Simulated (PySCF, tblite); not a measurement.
# C₆H₁₀FGeN: geometry, infrared bands and NMR shifts

What infrared bands and NMR shifts should C₆H₁₀FGeN (`C#CC[NH][GeH2][C](=C)CF`) show?

The runs use tblite 0.8.0 and PySCF 2.14.0, with density-fitted response routines of our own; the level of theory stands in each step. All values are computed, except where a source is named. Atoms count from 0, in the outputs and in this text.

### 1 The starting structure

19 atoms, charge 0, multiplicity 1; geometry from: force field or distance geometry start.

Bonds of the start (Å): C0–C1 1.22, C1–C2 1.46, C2–N3 1.46, N3–Ge4 1.87, Ge4–C5 1.93, C5–C6 1.33, C5–C7 1.49, C7–F8 1.39, C0–H9 1.05, C2–H10 1.12, C2–H11 1.11, N3–H12 1.03, Ge4–H13 1.56, Ge4–H14 1.55, C6–H15 1.09, C6–H16 1.09, C7–H17 1.11, C7–H18 1.11.

### 2 Geometry optimisation with GFN2-xTB

Job settings and geometry (Å):

```
{"job": {"kind": "relax", "xc": "GFN2-xTB", "basis": "xTB"}, "charge": 0, "multiplicity": 1}
C      4.392200    -0.750200    -1.058700
C      3.440900    -0.109800    -0.651600
C      2.314700     0.652200    -0.132800
N      1.105900    -0.172000    -0.149700
Ge    -0.309800     0.791300     0.608800
C     -1.917800    -0.275600     0.541700
C     -1.947300    -1.442400     1.185700
C     -3.104500     0.220300    -0.211400
F     -3.396100    -0.659900    -1.247700
H      5.202600    -1.304300    -1.418700
H      2.159000     1.549600    -0.782100
H      2.537700     0.978400     0.901700
H      0.837700    -0.367500    -1.125900
H     -0.511500     2.100300    -0.207100
H      0.017000     1.151300     2.077000
H     -2.844300    -2.061100     1.186300
H     -1.081500    -1.796400     1.743900
H     -3.987300     0.280200     0.464200
H     -2.917500     1.224900    -0.636000
```

Command:

```
OMP_NUM_THREADS=1 python probes_run.py task.json out
```

This one command runs all jobs of the session in turn.

Standard output:

```text
step      E/eV     max force
  0    -745.39126    2.295
  1    -745.33541    6.213
  2    -745.48526    0.556
  3    -745.50782    0.383
  4    -745.53673    0.535
  5    -745.54716    0.302
  6    -745.56455    0.441
  7    -745.58032    0.599
  8    -745.59625    0.408
  9    -745.60461    0.206
 10    -745.60993    0.155
 11    -745.61385    0.215
 12    -745.61722    0.171
 13    -745.61962    0.123
 14    -745.62133    0.106
 15    -745.62282    0.129
 16    -745.62446    0.107
 17    -745.62619    0.113
 18    -745.62763    0.095
 19    -745.62861    0.093
 20    -745.62925    0.068
 21    -745.62972    0.064
 22    -745.63016    0.061
 23    -745.63064    0.069
 24    -745.63120    0.068
 25    -745.63188    0.078
 26    -745.63273    0.097
 27    -745.63380    0.110
 28    -745.63512    0.111
 29    -745.63654    0.097
 30    -745.63775    0.074
 31    -745.63868    0.073
 32    -745.63957    0.077
 33    -745.64062    0.108
 34    -745.64187    0.112
 35    -745.64314    0.099
 36    -745.64422    0.087
 37    -745.64506    0.080
 38    -745.64586    0.069
 39    -745.64663    0.067
 40    -745.64729    0.075
 41    -745.64799    0.070
 42    -745.64897    0.080
 43    -745.65044    0.105
 44    -745.65241    0.160
 45    -745.65460    0.162
 46    -745.65670    0.109
 47    -745.65870    0.110
 48    -745.66090    0.123
 49    -745.66318    0.164
 50    -745.66483    0.123
 51    -745.66554    0.274
 52    -745.66547    0.226
 53    -745.66677    0.080
 54    -745.66728    0.075
 55    -745.66871    0.059
 56    -745.66950    0.069
 57    -745.67066    0.104
 58    -745.67139    0.142
 59    -745.67230    0.110
 60    -745.67296    0.063
 61    -745.67361    0.060
 62    -745.67431    0.098
 63    -745.67518    0.130
 64    -745.67629    0.133
 65    -745.67749    0.108
 66    -745.67844    0.084
 67    -745.67915    0.088
 68    -745.67984    0.070
 69    -745.68075    0.054
 70    -745.68157    0.048
 71    -745.68236    0.057
 72    -745.68299    0.067
 73    -745.68375    0.075
 74    -745.68470    0.079
 75    -745.68584    0.079
 76    -745.68706    0.093
 77    -745.68832    0.112
 78    -745.68970    0.086
 79    -745.69094    0.150
 80    -745.69220    0.142
 81    -745.69358    0.149
 82    -745.69498    0.084
 83    -745.69580    0.073
 84    -745.69738    0.099
 85    -745.69889    0.187
 86    -745.70010    0.170
 87    -745.70215    0.148
 88    -745.70422    0.128
 89    -745.70642    0.121
 90    -745.70795    0.118
 91    -745.70999    0.137
 92    -745.71220    0.209
 93    -745.71470    0.169
 94    -745.71738    0.088
 95    -745.71879    0.094
 96    -745.71974    0.076
 97    -745.72055    0.048
 98    -745.72095    0.038
 99    -745.72118    0.037
100    -745.72135    0.028
101    -745.72152    0.030
102    -745.72174    0.027
103    -745.72190    0.030
104    -745.72201    0.023
105    -745.72209    0.022
106    -745.72219    0.027
107    -745.72231    0.051
108    -745.72245    0.036
109    -745.72258    0.023
110    -745.72266    0.022
111    -745.72276    0.027
112    -745.72291    0.039
113    -745.72305    0.034
114    -745.72314    0.018
115    -745.72318    0.016
116    -745.72323    0.019
117    -745.72328    0.022
118    -745.72334    0.017
119    -745.72339    0.010
120    -745.72341    0.011
121    -745.72344    0.017
122    -745.72349    0.020
123    -745.72354    0.014
124    -745.72359    0.012
125    -745.72362    0.012
126    -745.72366    0.012
127    -745.72371    0.015
128    -745.72376    0.015
129    -745.72382    0.016
130    -745.72387    0.016
131    -745.72394    0.021
132    -745.72405    0.027
133    -745.72421    0.036
134    -745.72441    0.044
135    -745.72460    0.038
136    -745.72475    0.026
137    -745.72486    0.022
138    -745.72496    0.026
139    -745.72506    0.029
140    -745.72517    0.024
141    -745.72527    0.022
142    -745.72534    0.034
143    -745.72541    0.023
144    -745.72549    0.022
145    -745.72557    0.019
146    -745.72563    0.021
147    -745.72567    0.016
148    -745.72570    0.013
149    -745.72574    0.013
150    -745.72578    0.017
151    -745.72583    0.017
152    -745.72587    0.013
153    -745.72589    0.011
154    -745.72591    0.012
155    -745.72593    0.011
156    -745.72595    0.012
157    -745.72599    0.011
158    -745.72602    0.010
159    -745.72606    0.012
160    -745.72609    0.016
161    -745.72613    0.016
162    -745.72617    0.012
163    -745.72622    0.015
164    -745.72628    0.018
165    -745.72634    0.021
166    -745.72640    0.023
167    -745.72648    0.024
168    -745.72660    0.027
169    -745.72680    0.029
170    -745.72703    0.034
171    -745.72723    0.040
172    -745.72737    0.033
173    -745.72752    0.022
174    -745.72766    0.033
175    -745.72778    0.035
176    -745.72791    0.033
177    -745.72803    0.029
178    -745.72819    0.031
179    -745.72847    0.047
180    -745.72880    0.061
181    -745.72914    0.096
182    -745.72597    0.298
183    -745.72966    0.087
184    -745.72960    0.117
185    -745.73051    0.047
186    -745.73120    0.054
187    -745.73102    0.150
188    -745.73250    0.045
189    -745.73317    0.065
190    -745.73405    0.122
191    -745.73502    0.080
192    -745.73570    0.058
193    -745.73599    0.127
194    -745.73768    0.055
195    -745.73850    0.052
196    -745.73887    0.116
197    -745.73998    0.060
198    -745.74036    0.064
199    -745.74110    0.071
200    -745.74185    0.075
201    -745.74308    0.108
202    -745.74347    0.076
203    -745.74395    0.126
204    -745.74476    0.048
205    -745.74509    0.048
206    -745.74540    0.044
207    -745.74574    0.062
208    -745.74602    0.047
209    -745.74621    0.025
210    -745.74633    0.026
211    -745.74645    0.029
212    -745.74659    0.026
213    -745.74672    0.028
214    -745.74679    0.026
215    -745.74685    0.026
216    -745.74690    0.020
217    -745.74695    0.012
218    -745.74698    0.013
219    -745.74701    0.012
220    -745.74703    0.010
221    -745.74705    0.011
222    -745.74707    0.013
223    -745.74709    0.010
224    -745.74711    0.008
```

Step by step: (not every step is listed) (the energy doesn't fall at every step)

```csv
step,energy from step 0 (eV),largest force (eV/Å)
0,0.0000,2.2947
1,0.0558,6.2130
2,-0.0940,0.5565
3,-0.1166,0.3831
4,-0.1455,0.5345
5,-0.1559,0.3022
6,-0.1733,0.4405
7,-0.1891,0.5991
8,-0.2050,0.4082
29,-0.2453,0.0967
50,-0.2736,0.1227
71,-0.2911,0.0570
92,-0.3209,0.2095
113,-0.3318,0.0342
134,-0.3332,0.0437
155,-0.3347,0.0112
176,-0.3366,0.0333
197,-0.3487,0.0596
218,-0.3557,0.0132
219,-0.3558,0.0117
220,-0.3558,0.0100
221,-0.3558,0.0108
222,-0.3558,0.0128
223,-0.3558,0.0105
224,-0.3559,0.0083
```

Distances of close pairs at the start and the end, largest changes first:

```csv
bond,before (Å),after (Å),change (Å)
N3–Ge4,1.873,1.807,-0.066
Ge4–H14,1.547,1.506,-0.040
Ge4–C5,1.931,1.960,+0.029
Ge4–H13,1.556,1.527,-0.028
C0–C1,1.217,1.197,-0.020
N3–H12,1.031,1.012,-0.020
C7–F8,1.391,1.371,-0.019
C2–H10,1.119,1.102,-0.017
```

The end geometry stands in the next job.

### 3 Infrared spectrum with GFN2-xTB

Job settings and geometry (Å):

```
{"job": {"kind": "ir", "xc": "GFN2-xTB", "basis": "xTB"}, "charge": 0, "multiplicity": 1}
C      4.225080    -1.070981    -0.397553
C      3.417520    -0.193442    -0.297486
C      2.385314     0.824517    -0.218549
N      1.063627     0.214819    -0.280580
Ge    -0.431181     1.012732     0.346824
C     -1.849431    -0.339776     0.309359
C     -1.590948    -1.637082     0.279732
C     -3.238954     0.208336     0.336471
F     -4.200744    -0.769175     0.344698
H      4.953527    -1.822530    -0.471362
H      2.554203     1.556755    -1.024254
H      2.465849     1.350908     0.738924
H      0.961280    -0.338060    -1.121434
H     -0.888772     2.256507    -0.412336
H     -0.065614     1.485135     1.729623
H     -2.374368    -2.379092     0.274463
H     -0.574764    -1.996173     0.263208
H     -3.395634     0.816400     1.236151
H     -3.425795     0.829453    -0.548379
```

Standard output:

```text
mode    cm-1     km/mol
  1      23.3      0.08
  2      36.4      0.62
  3      54.3      1.05
  4      69.1      6.44
  5      97.5      1.84
  6     141.8      3.24
  7     197.4      1.01
  8     218.1      2.32
  9     281.2      1.89
 10     290.5      1.46
 11     307.9      2.49
 12     343.5     21.15
 13     407.1     37.92
 14     474.5    101.70
 15     518.8     71.62
 16     593.3      7.52
 17     632.0    186.55
 18     642.0     25.72
 19     665.6     15.11
 20     683.8     19.97
 21     693.8     86.42
 22     725.8     96.76
 23     852.8    209.25
 24     914.0     26.24
 25     944.4     13.79
 26     951.7     10.49
 27     975.0      7.55
 28     979.0     12.99
 29    1031.4     90.91
 30    1092.7     99.03
 31    1144.9     15.11
 32    1153.5     21.09
 33    1207.9      1.76
 34    1280.3      8.63
 35    1317.2     11.62
 36    1337.7     43.75
 37    1398.0      0.95
 38    1426.8      2.44
 39    1443.0      0.84
 40    1685.9      0.97
 41    1800.7    465.53
 42    1961.8    393.77
 43    2288.7      5.51
 44    2825.5     71.61
 45    2898.6     32.61
 46    2916.1     29.67
 47    2922.4     26.79
 48    3078.3     12.14
 49    3107.4     26.10
 50    3393.3      4.09
 51    3396.5      5.40
```

Which atoms move in the most intense modes:

```csv
cm⁻¹,km/mol,atoms
474,101.7,"H13 31 %, H14 29 %, C5 18 %"
632,186.6,"H9 29 %, H13 18 %, N3 15 %"
726,96.8,"N3 31 %, H14 19 %, H9 13 %, H13 11 %"
853,209.2,"H14 51 %, H13 46 %"
1031,90.9,"C7 45 %, F8 33 %"
1093,99.0,"C2 43 %, N3 42 %"
1801,465.5,H13 98 %
1962,393.8,H14 98 %
```

### 4 NMR shieldings: PBE0/pcSseg-1

The job, as its differences from that of step 3:

```diff
@@ -1,2 +1,2 @@
-{"job": {"kind": "ir", "xc": "GFN2-xTB", "basis": "xTB"}, "charge": 0, "multiplicity": 1}
+{"job": {"kind": "nmr", "xc": "PBE0", "basis": "pcSseg-1"}, "charge": 0, "multiplicity": 1}
 C      4.225080    -1.070981    -0.397553
```

With the program's defaults for keys left out, this is: GIAO PBE0/pcSseg-1 NMR shielding, non-relativistic, gas phase.

Standard output:

```text
coarse grid: 73640 points
cycle   1  E = -2465.0514390015  dE =  4.362e-01  |g| = 1.052e+00  |ddm| = 4.198e+00
cycle   2  E = -2464.9740785123  dE =  7.736e-02  |g| = 1.211e+00  |ddm| = 1.532e+00
cycle   3  E = -2465.1684000940  dE = -1.943e-01  |g| = 1.796e-01  |ddm| = 9.750e-01
cycle   4  E = -2465.1738381422  dE = -5.438e-03  |g| = 7.829e-02  |ddm| = 1.905e-01
cycle   5  E = -2465.1750633555  dE = -1.225e-03  |g| = 1.593e-02  |ddm| = 6.682e-02
cycle   6  E = -2465.1751184003  dE = -5.504e-05  |g| = 5.302e-03  |ddm| = 1.606e-02
cycle   7  E = -2465.1751242054  dE = -5.805e-06  |g| = 1.495e-03  |ddm| = 5.385e-03
final grid: 156608 points
cycle   8  E = -2465.1750758935  dE =  1.099e-06  |g| = 2.670e-03  |ddm| = 3.550e-03
cycle   9  E = -2465.1750704107  dE =  5.483e-06  |g| = 5.440e-03  |ddm| = 5.396e-03
cycle  10  E = -2465.1750775425  dE = -7.132e-06  |g| = 4.775e-04  |ddm| = 3.602e-03
cycle  11  E = -2465.1750775956  dE = -5.309e-08  |g| = 6.409e-05  |ddm| = 4.362e-04
cycle  12  E = -2465.1750775965  dE = -9.049e-10  |g| = 1.391e-05  |ddm| = 6.206e-05
converged SCF energy = -2465.1750775965

GIAO shielding tensors (ppm)
atom      isotropic    diamagn.    paramagn.     s11        s22        s33       span
  0 C      108.623     255.804    -147.181     39.273     43.445    243.152    203.879
  1 C       98.324     259.614    -161.291     -6.435      3.163    298.242    304.677
  2 C      149.094     244.343     -95.248    128.837    142.858    175.587     46.750
  3 N      246.739     332.845     -86.106    194.202    245.978    300.038    105.836
  4 Ge    1427.923    2757.893   -1329.970   1322.659   1374.529   1586.582    263.923
  5 C       38.196     267.110    -228.913    -65.964     33.906    146.647    212.611
  6 C       57.558     254.325    -196.766    -61.097     54.035    179.737    240.833
  7 C       98.993     241.201    -142.208     67.962     80.640    148.379     80.417
  8 F      422.493     466.685     -44.192    389.624    428.869    448.987     59.363
  9 H       29.955      33.246      -3.290     24.961     25.098     39.806     14.845
 10 H       27.686      25.061       2.625     21.071     27.659     34.328     13.257
 11 H       28.217      27.315       0.902     22.343     29.204     33.104     10.761
 12 H       32.067      38.515      -6.448     22.075     32.631     41.496     19.420
 13 H       26.779      30.469      -3.691     19.803     22.357     38.176     18.373
 14 H       27.057      30.993      -3.936     20.523     22.757     37.891     17.367
 15 H       25.082      30.362      -5.279     22.950     23.468     28.829      5.879
 16 H       25.509      34.786      -9.277     22.533     23.641     30.352      7.819
 17 H       26.470      27.331      -0.861     21.096     28.508     29.805      8.709
 18 H       26.348      27.817      -1.469     21.091     28.146     29.806      8.715
```

Wall time 2.3 min (1 thread of Intel Xeon at 2.50GHz, shared host); peak memory 0.96 GiB.

Shifts follow as δ = σ(reference) − σ, with reference shieldings (ppm) from runs at the same level and on the same kind of geometry: ¹H TMS 31.72, ¹³C TMS 186.9, ¹⁹F CFCl3 170.9, ¹⁵N NH3 267.7, ⁷³Ge GeMe4 1331. The references are single molecules in the gas phase, so shifts against H2O, NH3, PH3, H3PO4 or CFCl3 are not on the usual liquid scales and can be off by tens of ppm. Atoms listed in one row are averaged.

```csv
atoms,environment,σ (ppm),δ (ppm)
C5,fully substituted alkene carbon,38.2,148.7
C6,terminal =CH2 carbon,57.6,129.4
C1,alkyne carbon,98.3,88.6
C7,allylic sp3 CH2 bonded to F,99.0,87.9
C0,terminal alkyne carbon,108.6,78.3
C2,propargylic sp3 CH2 bonded to N,149.1,37.8
H15,hydrogen on a terminal =CH2 carbon,25.08,6.63
H16,hydrogen on a terminal =CH2 carbon,25.51,6.21
"H17, H18",hydrogen on an allylic sp3 CH2 bonded to F,26.41,5.31
"H13, H14","hydrogen on a germanium bonded to C, N",26.92,4.80
"H10, H11",hydrogen on a propargylic sp3 CH2 bonded to N,27.95,3.77
H9,hydrogen on a terminal alkyne carbon,29.96,1.76
H12,"hydrogen on a nitrogen bonded to C, Ge",32.07,-0.35
N3,"nitrogen bonded to C, Ge, H",246.7,21.0
Ge4,"germanium bonded to C, N, 2 H",1428,-97
F8,fluorine on an sp3 carbon,422.5,-251.5
```

The run also stored atomic charges by several schemes (e):

```csv
atoms,Mulliken,IAO,Hirshfeld,ESP fit
C0,-0.34,-0.24,-0.12,-0.41
C1,0.12,-0.03,-0.04,-0.08
C2,0.08,-0.15,-0.01,0.12
N3,-0.76,-0.63,-0.24,-0.51
Ge4,0.75,0.75,0.37,0.20
C5,-0.73,-0.25,-0.09,0.02
C6,-0.05,-0.30,-0.10,-0.39
C7,0.30,0.04,0.02,0.10
F8,-0.34,-0.32,-0.11,-0.24
```

Mayer bond orders: C0–C1 2.54, C1–C2 1.11, C2–N3 0.98, N3–Ge4 0.87, Ge4–C5 0.83, C5–C6 1.97, C5–C7 1.00, C7–F8 0.90.

### 5 Summary of results

| quantity | value |
| --- | --- |
| strongest single infrared mode (GFN2-xTB) | 1801 cm⁻¹, 466 km/mol |
| zero-point energy (GFN2-xTB) | 85.5 kcal/mol |
| ¹³C shifts against TMS (PBE0/pcSseg-1) | 148.7, 129.4, 88.6, 87.9, 78.3, 37.8 ppm |
| ¹H shifts against TMS (PBE0/pcSseg-1, means over atoms taken as alike) | 6.63, 6.21, 5.31, 4.80, 3.77, 1.76, -0.35 ppm |
| ¹⁵N shifts against NH3 (PBE0/pcSseg-1) | 21.0 ppm |
| ⁷³Ge shifts against GeMe4 (PBE0/pcSseg-1) | -97 ppm |
| ¹⁹F shifts against CFCl3 (PBE0/pcSseg-1) | -251.5 ppm |

What this shows: Relaxing lowered the energy by 0.356 eV in 224 steps; the close pair that moved most is N3–Ge4, from 1.873 to 1.807 Å. No mode is imaginary among the 51: a minimum at this level. The strongest single mode, at 1801 cm⁻¹, moves mainly H13. Unscaled tight-binding wavenumbers are off by several per cent, some by more. Its intensities can rank the bands wrongly. C5 (fully substituted alkene carbon) lies farthest downfield among carbon, at 148.7 ppm; as expected for a trigonal carbon in a double bond. At PBE0/pcSseg-1: The largest span, 305 ppm, is at C1, where the paramagnetic term is -161 ppm. Spin-orbit coupling is left out, which matters for shieldings and couplings at and beside the heavy atoms.
